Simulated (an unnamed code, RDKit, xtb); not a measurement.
**C3H10AlNO: ranking a sample of isomers**

Which of a sample of isomers of C3H10AlNO is the most stable in the gas at 298.15 K, and what are its properties? The sample is small against all isomers, and the most stable one of this formula need not be in it.

Plan: many cheap relaxations first (GFN2-xTB), then density-functional screening, relaxation at PBE0-D3(BJ)/def2-SVP, vibrations (at GFN2-xTB) and a final energy. The numbers are computed, not measured.

1 further run of the same task is left out (set aside as unsound or not needed).

**1. Possible bonding patterns**

Isomers were taken from a list of plausible structures; this is a sample, not all of them. That gives 8 candidates.

| label | SMILES | spin |
| --- | --- | --- |
| c061 | C[O][AlH][N](C)C | singlet |
| c100 | C=CO[CH2][AlH2-][NH3+] | singlet |
| c350 | C[O+](C)[AlH2-][CH]=N | singlet |
| c543 | CO/C=[CH]\[AlH2-][NH3+] | singlet |
| c620 | C[O+]1CC[NH][AlH2-]1 | singlet |
| c683 | C=[CH][Al@H-]([NH3+])[O]C | singlet |
| c727 | C[N@@H+]1CO[CH2][AlH2-]1 | singlet |
| c891 | CC[O][AlH][NH]C | singlet |

Candidates are built by distance geometry, with a force field where one applies, in up to four conformers (letters a to d).

Q: Predict the outcome of this search (final energies at CCSD(T)/def2-SVP + MP2/def2-TZVPP - MP2/def2-SVP).

| quantity | value |
| --- | --- |
| lowest structure found | CC[O][AlH][NH]C, singlet |
| next finalist | C[O][AlH][N](C)C, singlet, 9.4 kcal/mol higher in G |
| share at equilibrium, among the finalists | 100.0 % |

The lowest structure found is `CC[O][AlH][NH]C`. The margin of 9.4 kcal/mol over the next finalist is beyond the usual error of the last level; it says nothing of structures that weren't ranked. GFN2-xTB, r2SCAN-D4/def2-SVP, PBE0-D3(BJ)/def2-SVP, HF/def2-SVP and MP2/def2-SVP already put its bonding pattern lowest among the structures in one piece; HF/STO-3G favours the singlet C[O+]1CC[NH][AlH2-]1. 2 minima inside the window were never screened. The search is not exhaustive (a finite list of starts, one conformer a finalist), so a lower isomer can't be ruled out. Only 8 drawn patterns were tried, so whole families of isomers are missing, and the result ranks this sample alone.
